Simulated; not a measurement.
# Si2P3: what a guessed cell relaxes into

The task: take a trial cell of Si2P3 to zero force and stress.

Method: DFT PBE, scalar-relativistic, plane waves, PAW.

1 further run of the same task is left out (it didn't finish).

## (1) The system as given

It takes space group I4/mmm (No. 139, tetragonal). The conventional cell has a = 5.412 Å, b = 5.412 Å, c = 6.154 Å, α = 90.00°, β = 90.00°, γ = 90.00°. Si (site symmetry 4mm) has 1 P at 1.91 Å as nearest neighbours. Around P (site symmetry 4/mmm) lie 2 Si at 1.91 Å. Around P (site symmetry mmm) lie 4 P at 2.71 to 3.08 Å and 4 Si at 2.95 Å.

Structure file:

```
Si P
1.0
    -2.70605    2.70605    3.07676
     2.70605   -2.70605    3.07676
     2.70605    2.70605   -3.07676
Si P
2 3
Direct
  0.68898 0.68898 0.00000
  0.31102 0.31102 0.00000
  0.00000 0.00000 0.00000
  0.50000 0.00000 0.50000
  0.00000 0.50000 0.50000
```

Recipe of the guess: random cell by space group and Wyckoff sites (I4/mmm, No. 139). Lengths come from tabulated atomic sizes and are only a guess.

## (2) A first look at the guess

input.yaml reads:

```yaml
crystal:
  lattice:
    - [-2.70605287, 2.70605287, 3.07675899]
    - [2.70605287, -2.70605287, 3.07675899]
    - [2.70605287, 2.70605287, -3.07675899]
  atoms:
    - { symbol: Si, position: [0.68898211, 0.68898211, 0.0] }
    - { symbol: Si, position: [0.31101789, 0.31101789, 0.0] }
    - { symbol: P, position: [0.0, 0.0, 0.0] }
    - { symbol: P, position: [0.5, 0.0, 0.5] }
    - { symbol: P, position: [0.0, 0.5, 0.5] }
basis:
  ecutwfc: 420
kpoints:
  mp_grid: { grid: [4, 4, 4] }
hamiltonian:
  xc: pbe
scf:
  occupations: { method: gaussian, width: 0.1 }
  lower_state_search: "off"
output:
  forces: true
  stress: true
  eigenvalues: true
```

Started as:

```console
> dft run input.yaml --threads 1 --pin off --max-ram 2560MiB --backend cpu --events-out ev --progress --plain --runs-dir out
```

The log of the run (excerpt; [...] marks lines left out):

```text
Warning: RAYON_NUM_THREADS=1 ignored (pool sized by the plan → 1); use --threads N
[...]
Pseudopotentials: kind: paw
Pseudopotential: Si, paw, valence charge 4, recommended cutoff 420 eV (normal), Si.paw
Pseudopotential: P, paw, valence charge 5, recommended cutoff 420 eV (normal), P.paw
Functional definition: PBE
[...]
Crystal: 5 atoms, lattice volume = 90.121 Å³
Basis set: ecut = 420 eV, 1763 PW (Γ), exchange–correlation on 72×72×72 points (8 copies of the dense FFT grid, shifted against one another)
Bands: 17, of which v1, the nominal top of the filled ones, is band 12 counted from 1 (11 counted from 0)
Symmetry: 16 space group operations
Space group: I4/mmm (ITA 139), of the structure as read, at distance tolerance 4.5e-5 Å
[...]
Fermi energy:    8.030680 eV
[...]
--- Forces (eV/Å), atoms counted from 1 ---
  atom   1  Si    -0.00000000    -0.00000000    -7.04480239
  atom   2  Si     0.00000000     0.00000000     7.04480239
  atom   3  P     -0.00000000     0.00000000     0.00000000
  atom   4  P      0.00000000     0.00000000     0.00000000
  atom   5  P      0.00000000     0.00000000     0.00000000
[...]
--- Stress (GPa, compression-positive) ---
      -13.813217       0.000000       0.000000
        0.000000     -13.813217       0.000000
       -0.000000      -0.000000      52.425893
  P = ⅓ Tr σ = 8.2665 GPa (82.665 kbar)
--- Band table (eV; the first three rows and the last of 13) ---
  k-point 0: bands = ["-6.7947", "-1.7014", "-0.7959", "-0.7503", "1.4067", "2.6879", "2.6879", "4.3806", "4.4108", "4.4108", "6.3365", "6.3365", "7.9774", "9.6139", "9.8098", "10.8381", "10.8381"]
[...]
```

Run time: 1.5 s. Hardware: 1 thread of Arm Neoverse V2, shared host; peak memory 0.32 GiB.

From the probe: pressure 8.3 GPa, largest force 7.04 eV/Å, gap on this mesh none (metal). A cheap, loose relaxation comes first.

## (3) Rough relaxation on the coarse mesh

Edit input.yaml of step 2 so:

```diff
@@ -24 +24,6 @@
   eigenvalues: true
+relax:
+  adjacent_minimum: "off"
+  f_tol: 0.04
+  max_steps: 70
+  cell: { stress_tol: 0.4 }
```

Started as:

```console
> dft run input.yaml --threads 1 --pin off --max-ram 2560MiB --backend cpu --events-out ev --progress --plain --runs-dir out
```

The log of the run:

```text
Warning: RAYON_NUM_THREADS=1 ignored (pool sized by the plan → 1); use --threads N
Engine: dft, aarch64-unknown-linux-gnu
[... 4 set-up lines as earlier in the session ...]
  parameter kappa = 0.804
  parameter beta = 0.06672455060314922
  exchange = pbe_x(kappa = kappa, mu = beta*pi^2/3)
  correlation = pbe_c(beta = beta)
Crystal: 5 atoms, lattice volume = 90.121 Å³
Basis set: ecut = 420 eV, 1763 PW (Γ), exchange–correlation on 72×72×72 points (8 copies of the dense FFT grid, shifted against one another)
Bands: 17, of which v1, the nominal top of the filled ones, is band 12 counted from 1 (11 counted from 0)
[... 2 set-up lines as earlier in the session ...]
k-points: 13 of 64
Non-local potential: Si, projectors of the file, l = 0: 2, l = 1: 2, l = 2: 2
Non-local potential: P, projectors of the file, l = 0: 2, l = 1: 2, l = 2: 2
PAW form: soft (Blöchl's): semilocal exchange-correlation on the pseudo side does not see the compensation charge
PAW one-centre angular grid: Si, 110 points (default); XC on 64 Gauss nodes
PAW one-centre angular grid: P, 110 points (default); XC on 64 Gauss nodes
Initial density: superposition of atomic densities (neutral atoms: chi_scale 0, normalization atom), corrected by the library's trained network
Initial wavefunctions: pseudopotential atomic-orbital guess
Functional: x = pbe(κ = 0.804, μ = 0.2195149727645171), c = pbe(β = 0.06672455060314922)
SCF iter   1: F=—  HF=-3532.720217 eV  |F-HF|=—  |Δ(HF+E_count)|=         —  Δρ=3.94e-3  dr2=2.39e-2  ethr=1.77e-3  ⟨swp⟩=8.8  Hψ=1578  notcnv=0
preconditioner: auto → Kerker (q_TF=auto, 2.173 Å⁻¹)  [metal: Δε(μ)=0.082 eV  Ē_g=7.862 eV  σ=0.100 eV  W_gap=0.43  n_scr=14 (ndim 8)  ℏωp=18.8 eV  f_vac=0.000  D(μ)=3.42/eV (n_scr^D=18)]
SCF iter   2: F=—  HF=-3532.716853 eV  |F-HF|=—  |Δ(HF+E_count)|=   3.36e-3  Δρ=2.49e-3  dr2=1.02e-2  ethr=1.04e-4  ⟨swp⟩=1.8  Hψ=370  notcnv=0  defer=1
SCF iter   3: F=—  HF=-3532.715125 eV  |F-HF|=—  |Δ(HF+E_count)|=   1.73e-3  Δρ=3.25e-4  dr2=1.09e-4  ethr=4.44e-5  ⟨swp⟩=2.3  Hψ=318  notcnv=0  defer=1
SCF iter   4: F=—  HF=-3532.715129 eV  |F-HF|=—  |Δ(HF+E_count)|=   3.82e-6  Δρ=1.31e-4  dr2=1.39e-5  ethr=4.75e-7  ⟨swp⟩=2.7  Hψ=391  notcnv=0  defer=1
SCF iter   5: F=—  HF=-3532.715129 eV  |F-HF|=—  |Δ(HF+E_count)|=   5.55e-7  Δρ=2.21e-5  dr2=6.08e-7  ethr=6.03e-8  ⟨swp⟩=2.6  Hψ=371  notcnv=0  defer=1
SCF iter   6: F=-3532.715130 eV  HF=-3532.715130 eV  |F-HF|=2.71e-9  |Δ(HF+E_count)|=   1.77e-7  Δρ=3.78e-6  dr2=1.50e-8  ethr=4.35e-10  ⟨swp⟩=10.7  Hψ=1341  notcnv=0
SCF 1 converged in 6 iterations: F = -3532.715130 eV  dr2 = 1.50e-8
relax step   1: F+E_penalty+E_count = -3532.71512961 eV  Δ(F+E_penalty+E_count) = +0.000e0 eV  max|allowed force component| = 7.045e0 eV/Å  Δτ_max = 0.0000 Å  P = +8.266 GPa  Ω = 90.121 Å³  (6 SCF iters, dr2 threshold 1.00e-7 eV, accepted)
Crystal: 5 atoms, lattice volume = 89.454 Å³
Basis set: ecut = 420 eV, 1739 PW (Γ), exchange–correlation on 72×72×72 points (8 copies of the dense FFT grid, shifted against one another)
Initial density: handed on by an earlier stage of this run
Initial wavefunctions: those handed on with the density
iter 1 solved again at ethr=9.25e-4 eV; its pass at ethr=3.10e-3 eV (dr2=2.13e-1 eV) is discarded
SCF iter   1: F=—  HF=-3534.819113 eV  |F-HF|=—  |Δ(HF+E_count)|=         —  Δρ=1.26e-2  dr2=2.13e-1  ethr=9.25e-4  ⟨swp⟩=1.2  Hψ=1708  notcnv=0
preconditioner: auto → Kerker (q_TF=auto, 2.176 Å⁻¹)  [metal: Δε(μ)=0.092 eV  Ē_g=7.934 eV  σ=0.100 eV  W_gap=0.44  n_scr=14 (ndim 8)  ℏωp=18.8 eV  f_vac=0.000  D(μ)=3.89/eV (n_scr^D=26)]
SCF iter   2: F=—  HF=-3534.764823 eV  |F-HF|=—  |Δ(HF+E_count)|=   5.43e-2  Δρ=6.08e-3  dr2=3.50e-2  ethr=9.25e-4  ⟨swp⟩=2.6  Hψ=348  notcnv=0
SCF iter   3: F=—  HF=-3534.753405 eV  |F-HF|=—  |Δ(HF+E_count)|=   1.14e-2  Δρ=1.18e-3  dr2=1.02e-3  ethr=1.52e-4  ⟨swp⟩=2.7  Hψ=403  notcnv=0
SCF iter   4: F=—  HF=-3534.753053 eV  |F-HF|=—  |Δ(HF+E_count)|=   3.53e-4  Δρ=1.47e-4  dr2=1.64e-5  ethr=4.45e-6  ⟨swp⟩=2.2  Hψ=388  notcnv=0
SCF iter   5: F=—  HF=-3534.753043 eV  |F-HF|=—  |Δ(HF+E_count)|=   9.86e-6  Δρ=3.48e-5  dr2=1.18e-6  ethr=7.13e-8  ⟨swp⟩=2.4  Hψ=377  notcnv=0
SCF iter   6: F=-3534.753043 eV  HF=-3534.753043 eV  |F-HF|=6.58e-9  |Δ(HF+E_count)|=   5.62e-8  Δρ=7.01e-6  dr2=4.31e-8  ethr=2.17e-9  ⟨swp⟩=8.5  Hψ=1227  notcnv=0
SCF 2 converged in 6 iterations: F = -3534.753043 eV  dr2 = 4.31e-8
relax step   2: F+E_penalty+E_count = -3534.75304263 eV  Δ(F+E_penalty+E_count) = -2.038e0 eV  max|allowed force component| = 1.243e0 eV/Å  Δτ_max = 0.0891 Å  P = -0.889 GPa  Ω = 89.454 Å³  energy of the carried Pulay correction = +9.530e-5 eV  (6 SCF iters, dr2 threshold 5.00e-7 eV, accepted)
Crystal: 5 atoms, lattice volume = 83.466 Å³
Basis set: ecut = 420 eV, 1583 PW (Γ), exchange–correlation on 72×72×72 points (8 copies of the dense FFT grid, shifted against one another)
iter 1 solved again at ethr=3.08e-4 eV; its pass at ethr=3.10e-3 eV (dr2=7.07e-2 eV) is discarded
SCF iter   1: F=—  HF=-3535.722420 eV  |F-HF|=—  |Δ(HF+E_count)|=         —  Δρ=7.18e-3  dr2=7.20e-2  ethr=3.08e-4  ⟨swp⟩=1.3  Hψ=1735  notcnv=0
preconditioner: auto → Kerker (q_TF=auto, 2.201 Å⁻¹)  [metal: Δε(μ)=0.078 eV  Ē_g=8.255 eV  σ=0.100 eV  W_gap=0.41  n_scr=14 (ndim 8)  ℏωp=19.5 eV  f_vac=0.000  D(μ)=3.63/eV (n_scr^D=26)]
SCF iter   2: F=—  HF=-3535.707258 eV  |F-HF|=—  |Δ(HF+E_count)|=   1.52e-2  Δρ=3.68e-3  dr2=1.56e-2  ethr=3.08e-4  ⟨swp⟩=1.5  Hψ=258  notcnv=0
SCF iter   3: F=—  HF=-3535.703752 eV  |F-HF|=—  |Δ(HF+E_count)|=   3.51e-3  Δρ=9.11e-4  dr2=9.15e-4  ethr=6.80e-5  ⟨swp⟩=2.6  Hψ=376  notcnv=0
SCF iter   4: F=—  HF=-3535.703640 eV  |F-HF|=—  |Δ(HF+E_count)|=   1.12e-4  Δρ=1.90e-4  dr2=3.76e-5  ethr=3.98e-6  ⟨swp⟩=2.4  Hψ=372  notcnv=0
SCF iter   5: F=—  HF=-3535.703643 eV  |F-HF|=—  |Δ(HF+E_count)|=   3.24e-6  Δρ=4.27e-5  dr2=1.74e-6  ethr=1.64e-7  ⟨swp⟩=2.5  Hψ=377  notcnv=0
SCF iter   6: F=-3535.703644 eV  HF=-3535.703644 eV  |F-HF|=1.37e-8  |Δ(HF+E_count)|=   1.41e-7  Δρ=8.46e-6  dr2=4.88e-8  ethr=2.17e-9  ⟨swp⟩=8.1  Hψ=1250  notcnv=0
SCF 3 converged in 6 iterations: F = -3535.703644 eV  dr2 = 4.88e-8
relax step   3: F+E_penalty+E_count = -3535.70364356 eV  Δ(F+E_penalty+E_count) = -9.506e-1 eV  max|allowed force component| = 8.695e-1 eV/Å  Δτ_max = 0.0157 Å  P = -0.511 GPa  Ω = 83.466 Å³  energy of the carried Pulay correction = +9.844e-4 eV  (6 SCF iters, dr2 threshold 5.00e-7 eV, accepted)
[... from here on, the SCF cycles and remarks between the steps are left out ...]
relax step   4: F+E_penalty+E_count = -3536.07525892 eV  Δ(F+E_penalty+E_count) = -3.716e-1 eV  max|allowed force component| = 1.882e-1 eV/Å  Δτ_max = 0.0267 Å  P = +3.739 GPa  Ω = 76.995 Å³  energy of the carried Pulay correction = +2.017e-3 eV  (6 SCF iters, dr2 threshold 5.00e-7 eV, accepted)
relax step   5: F+E_penalty+E_count = -3536.14319612 eV  Δ(F+E_penalty+E_count) = -6.794e-2 eV  max|allowed force component| = 5.463e-2 eV/Å  Δτ_max = 0.0031 Å  P = +2.936 GPa  Ω = 77.318 Å³  energy of the carried Pulay correction = +1.963e-3 eV  (5 SCF iters, dr2 threshold 5.00e-7 eV, accepted)
relax step   6: F+E_penalty+E_count = -3536.24073473 eV  Δ(F+E_penalty+E_count) = -9.754e-2 eV  max|allowed force component| = 1.382e-2 eV/Å  Δτ_max = 0.0140 Å  P = -0.369 GPa  Ω = 79.210 Å³  energy of the carried Pulay correction = +1.655e-3 eV  (5 SCF iters, dr2 threshold 5.00e-7 eV, accepted)
relax step   7: F+E_penalty+E_count = -3536.25340728 eV  Δ(F+E_penalty+E_count) = -1.267e-2 eV  max|allowed force component| = 7.825e-2 eV/Å  Δτ_max = 0.0007 Å  P = -0.420 GPa  Ω = 78.568 Å³  energy of the carried Pulay correction = +1.759e-3 eV  (6 SCF iters, dr2 threshold 5.00e-7 eV, accepted)
relax step   8: F+E_penalty+E_count = -3536.24989970 eV  Δ(F+E_penalty+E_count) = +3.508e-3 eV  max|allowed force component| = 1.133e-1 eV/Å  Δτ_max = 0.0130 Å  P = +0.683 GPa  Ω = 77.651 Å³  energy of the carried Pulay correction = +1.909e-3 eV  (5 SCF iters, dr2 threshold 5.00e-7 eV, rejected (line search))
relax step   9: F+E_penalty+E_count = -3536.25446265 eV  Δ(F+E_penalty+E_count) = -1.055e-3 eV  max|allowed force component| = 1.333e-2 eV/Å  Δτ_max = 0.0060 Å  P = -0.021 GPa  Ω = 78.195 Å³  energy of the carried Pulay correction = +1.820e-3 eV  (6 SCF iters, accepted)
relax step  10: F+E_penalty+E_count = -3536.27437717 eV  Δ(F+E_penalty+E_count) = -1.991e-2 eV  max|allowed force component| = 1.130e-2 eV/Å  Δτ_max = 0.0000 Å  P = +0.239 GPa  Ω = 78.195 Å³  stress off target by 8.38e-1 GPa  SCF on the basis re-selected at this cell (its energy is not comparable with the rows above)  (5 SCF iters)
relax step  11: F+E_penalty+E_count = -3536.27519211 eV  Δ(F+E_penalty+E_count) = -8.149e-4 eV  max|allowed force component| = 1.144e-3 eV/Å  Δτ_max = 0.0006 Å  P = +0.070 GPa  Ω = 78.357 Å³  energy of the carried Pulay correction = -2.452e-5 eV  (4 SCF iters, dr2 threshold 5.00e-7 eV, accepted)
iter 1 solved again at ethr=2.51e-7 eV; its pass at ethr=3.10e-3 eV (dr2=5.78e-5 eV) is discarded
SCF iter   1: F=—  HF=-3536.275219 eV  |F-HF|=—  |Δ(HF+E_count)|=         —  Δρ=2.18e-5  dr2=3.60e-7  ethr=2.51e-7  ⟨swp⟩=3.4  Hψ=2043  notcnv=0
preconditioner: auto → Kerker (q_TF=auto, 2.224 Å⁻¹)  [metal: Δε(μ)=0.043 eV  Ē_g=8.688 eV  σ=0.100 eV  W_gap=0.23  n_scr=14 (ndim 8)  ℏωp=20.1 eV  f_vac=0.000  D(μ)=5.53/eV (n_scr^D=60)]
SCF iter   2: F=—  HF=-3536.275221 eV  |F-HF|=—  |Δ(HF+E_count)|=   2.42e-6  Δρ=1.42e-5  dr2=1.68e-7  ethr=1.56e-9  ⟨swp⟩=2.2  Hψ=305  notcnv=0
SCF iter   3: F=-3536.275221 eV  HF=-3536.275221 eV  |F-HF|=1.27e-11  |Δ(HF+E_count)|=   2.24e-8  Δρ=1.72e-6  dr2=2.89e-9  ethr=1.39e-11  ⟨swp⟩=6.5  Hψ=1308  notcnv=0
SCF 12 converged in 3 iterations: F = -3536.275221 eV  dr2 = 2.89e-9
relax step  12: F+E_penalty+E_count = -3536.27522096 eV  Δ(F+E_penalty+E_count) = -2.884e-5 eV  max|allowed force component| = 1.128e-3 eV/Å  Δτ_max = 0.0000 Å  P = +0.070 GPa  Ω = 78.357 Å³  stress off target by 1.96e-1 GPa  SCF on the basis re-selected at this cell (its energy is not comparable with the rows above)  (3 SCF iters)
basis re-selected at this cell: Δ(F+E_penalty+E_count) = -2.884e-5 eV, ΔP = +0.000 GPa vs the last step (what re-selecting the basis moved, of the pressure what is left beyond the Pulay correction that the steps carried, after the strain that the cell walked since its last selection, with what the two solves' SCF thresholds leave and, on support functions, any second-order correction that the steps lacked; it is no measure of the basis error at this ecutwfc). This SCF's stress stands 1.96e-1 GPa from its target on what of the cell is left free (relax.cell.stress_tol is 4.00e-1 GPa) and its largest allowed force component is 1.13e-3 eV/Å (relax.f_tol is 4.00e-2 eV/Å): within both
SCF converged after 3 iterations
Free energy (F): -3536.275221 eV
Harris-Foulkes:  -3536.275221 eV  (|F-HF|=1.27e-11)
Internal energy: -3536.247586 eV  (E = F + TS)
E sigma→0 (E₀):  -3536.261404 eV
Entropy (-TS):   -0.027634 eV (-5.527 meV/atom)
Fermi energy:    9.634774 eV
--- Per-component energies (eV) ---
  E_band       = 81.121066
  E_kinetic    = 295.350520
  E_local      = -142.658137  (includes V_loc(G=0)·N_el)
  E_nonlocal   = 150.506322
  E_hartree    = 41.522444
  E_xc         = -297.237299
  E_vxc        = -279.183540  (∫ρ·V_xc dr)
  E_paw        = -2731.773266  (= ΣΔE_a)
  E_vpaw       = -25.939280  (= ΣTr[D̂ρ^β])
  E_aug_tail   = 0.000024  (compensation charges beyond the density's cutoff)
  E_ewald      = -851.958195
  E_smearing   = -0.027634  (= −TS)
  E_closure    = -0.000000  (closes the sum)
  Σ components = -3536.275221   (vs F -3536.275221, Δ=0.00e0)
--- Forces (eV/Å), atoms counted from 1 ---
  atom   1  Si     0.00000000    -0.00000000     0.00112803
  atom   2  Si    -0.00000000     0.00000000    -0.00112803
  atom   3  P     -0.00000000     0.00000000     0.00000000
  atom   4  P     -0.00000000     0.00000000     0.00000000
  atom   5  P     -0.00000000    -0.00000000    -0.00000000
  max |Σ_I F_I| component: 5.55e-17 eV/Å
--- Stress (GPa, compression-positive) ---
        0.196025       0.000000       0.000000
        0.000000       0.196025      -0.000000
        0.000000      -0.000000      -0.181280
  P = ⅓ Tr σ = 0.0703 GPa (0.703 kbar)
--- Band table (eV; the first three rows and the last of 13) ---
  k-point 0: bands = ["-5.9138", "0.4220", "1.2516", "2.6083", "2.6083", "3.7789", "5.0589", "5.1546", "6.4913", "6.4913", "7.0527", "7.7396", "7.7396", "8.1712", "11.5361", "14.8065", "16.5908"]
  k-point 1: bands = ["-5.1239", "-1.0682", "-0.6537", "1.7315", "2.7617", "4.9674", "5.4382", "5.8610", "5.8860", "6.7882", "7.3854", "9.8826", "10.0336", "11.2920", "12.3895", "12.9917", "13.4986"]
  k-point 2: bands = ["-3.2268", "-2.4985", "-1.8167", "-0.5497", "2.1081", "4.1624", "8.0639", "8.0813", "8.0936", "8.8896", "9.3023", "9.5839", "9.8987", "10.8350", "11.9768", "12.6714", "13.2852"]
  k-point 12: bands = ["-5.0018", "-0.2313", "-0.1315", "-0.0675", "1.8262", "1.8262", "6.9821", "6.9821", "7.6653", "9.0045", "9.8681", "10.3590", "11.8844", "11.8936", "11.8936", "12.7150", "13.4821"]
--- Relaxed structure (10 steps of the walk, 9 accepted, 2 SCFs on fresh bases) ---
  F+E_penalty+E_count = -3536.27522096 eV   max|allowed force component| = 1.128e-3 eV/Å   (the final SCF, on the basis selected at the relaxed cell)
  cell:  # Å, volume = 78.3572 Å³
    - [-2.2984251343036997, 2.2984251343036997, 3.7081590040265904]
    - [2.2984251343036997, -2.2984251343036997, 3.7081590040265904]
    - [2.2984251343036997, 2.2984251343036997, -3.7081590040265904]
  atoms:
    - { symbol: Si, position: [0.6703564693961478, 0.6703564693961478, -1.1910297016765836e-34] }
    - { symbol: Si, position: [0.32964353060385215, 0.32964353060385215, 1.6085566809891744e-34] }
    - { symbol: P, position: [1.4095379924256005e-18, 1.4095379924255999e-18, -6.588895032665218e-34] }
    - { symbol: P, position: [0.5, 1.409537992425601e-18, 0.5] }
    - { symbol: P, position: [1.4095379924256003e-18, 0.5, 0.5] }
```

Run time: 18 s. Hardware: 1 thread of Arm Neoverse V2, shared host; peak memory 0.33 GiB.

Relaxation path:

```csv
step,energy from step 1 (eV/cell),largest force component (eV/Å),pressure (GPa),volume (Å³)
1,0.0000,7.0448,8.27,90.12
2,-2.0379,1.2430,-0.89,89.45
3,-2.9885,0.8695,-0.51,83.47
4,-3.3601,0.1882,3.74,77.00
5,-3.4281,0.0546,2.94,77.32
6,-3.5256,0.0138,-0.37,79.21
7,-3.5383,0.0783,-0.42,78.57
8,-3.5348,0.1133,0.68,77.65
9,-3.5393,0.0133,-0.02,78.19
10,-3.5592,0.0113,0.24,78.19
11,-3.5601,0.0011,0.07,78.36
12,-3.5601,0.0011,0.07,78.36
```

Step 1 is the start. Steps 10, 12 each repeat the geometry before them on a plane-wave basis chosen anew, so the energy can jump there without any move. Step 8 was tried and not accepted.

Lengths and angles in the start's conventional setting:

|  | before | after | change |
| --- | --- | --- | --- |
| a (Å) | 5.412 | 4.597 | -15.1 % |
| b (Å) | 5.412 | 4.597 | -15.1 % |
| c (Å) | 6.154 | 7.416 | +20.5 % |
| volume (Å³/atom) | 18.02 | 15.67 | -13.1 % |
| shortest distance (Å) | 1.914 | 2.298 | +20.1 % |
| space group (0.01 Å) | I4/mmm | I4/mmm | same |

The run keeps the 16 symmetry operations of the start, so it could not have lowered the symmetry.

(Continued in part 2 of 3.)
